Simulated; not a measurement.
# CH4BFOSi: the cost of one run

Computed with an electronic-structure code, driven from Python. Level of theory: CAM-B3LYP/6-31G*.

## Step 1: Starting point

Bond lengths: O1–C2 1.263 Å, C2–B3 1.576 Å, B3–F4 1.483 Å, B3–Si5 1.907 Å, C2–H6 1.097 Å, Si5–H7 1.448 Å, Si5–H8 1.464 Å, Si5–H9 1.532 Å. Angles: O1–C2–B3 119.4°, O1–C2–H6 120.5°, B3–C2–H6 120.1°, C2–B3–F4 115.8°, C2–B3–Si5 121.0°, F4–B3–Si5 123.1°, B3–Si5–H7 109.3°, B3–Si5–H8 107.7°, B3–Si5–H9 109.3°, H7–Si5–H8 112.2°, H7–Si5–H9 109.7°, H8–Si5–H9 108.6°.

No structure file is read: the coordinates are typed or built in the script.

## Step 2: Script

bde_ch4bfosi.py reads:

```python
import dft as az


def total_energy(molecule, charge=0, unpaired=0):
    calc = molecule.calculation().basis(gaussian="6-31G*").functional("CAM-B3LYP")
    if charge:
        calc = calc.charge(charge)
    if unpaired:
        calc = calc.spin("collinear", total=unpaired)
    report = calc.run().report
    if report["published_state_doubts"]:
        print("  doubts:", report["published_state_doubts"])
    return report["free_energy_ev"]

def without(molecule, index):
    rest = az.Crystal.molecule()
    for i, site in enumerate(molecule.cartesian_sites):
        if i != index:
            rest = rest.atom(site.symbol, site.position_ang)
    return rest


def main() -> None:
    mol = (
        az.Crystal.molecule()
        .atom("O", (2.5597, 1.0298, -0.4227))
        .atom("C", (1.3495, 0.9699, -0.0663))
        .atom("B", (0.5205, -0.3378, -0.3615))
        .atom("F", (1.2549, -1.4268, -1.0501))
        .atom("Si", (-1.2872, -0.5081, 0.2221))
        .atom("H", (0.8803, 1.8118, 0.4579))
        .atom("H", (-1.7856, -1.8182, -0.1404))
        .atom("H", (-2.0581, 0.5695, -0.3997))
        .atom("H", (-1.3455, -0.3366, 1.7436))
    )

    whole = total_energy(mol, 0)
    hydrogen = total_energy(az.Crystal.molecule().atom("H", (0, 0, 0)), 0, 1)
    print(f"E(molecule) = {whole:.5f} eV, E(H) = {hydrogen:.5f} eV")
    for index in [5, 8]:
        radical = total_energy(without(mol, index), 0, 1)
        print(f"H{index}: homolysis {96.485332 * (radical + hydrogen - whole):.1f} kJ/mol")
        anion = total_energy(without(mol, index), -1)
        print(f"H{index}: loss of a proton {96.485332 * (anion - whole):.1f} kJ/mol")


if __name__ == "__main__":
    main()
```

## Step 3: What the engine is handed

The engine receives this input (first run):

```yaml
crystal:
  periodic: [false, false, false]
  atoms:
    - { symbol: O, position_ang: [2.5597, 1.0298, -0.4227] }
    - { symbol: C, position_ang: [1.3495, 0.9699, -0.0663] }
    - { symbol: B, position_ang: [0.5205, -0.3378, -0.3615] }
    - { symbol: F, position_ang: [1.2549, -1.4268, -1.0501] }
    - { symbol: Si, position_ang: [-1.2872, -0.5081, 0.2221] }
    - { symbol: H, position_ang: [0.8803, 1.8118, 0.4579] }
    - { symbol: H, position_ang: [-1.7856, -1.8182, -0.1404] }
    - { symbol: H, position_ang: [-2.0581, 0.5695, -0.3997] }
    - { symbol: H, position_ang: [-1.3455, -0.3366, 1.7436] }
basis:
  gaussian:
    orbitals: "6-31G*"
hamiltonian:
  xc: cam_b3lyp
```

## Step 4: The run

Launch:

```sh
$ python bde_ch4bfosi.py
```

**Question.** How long does this script take on 1 thread of Arm Neoverse V2, shared host, and how much memory does it need?

About 29 s, with a peak of 0.3 GiB.
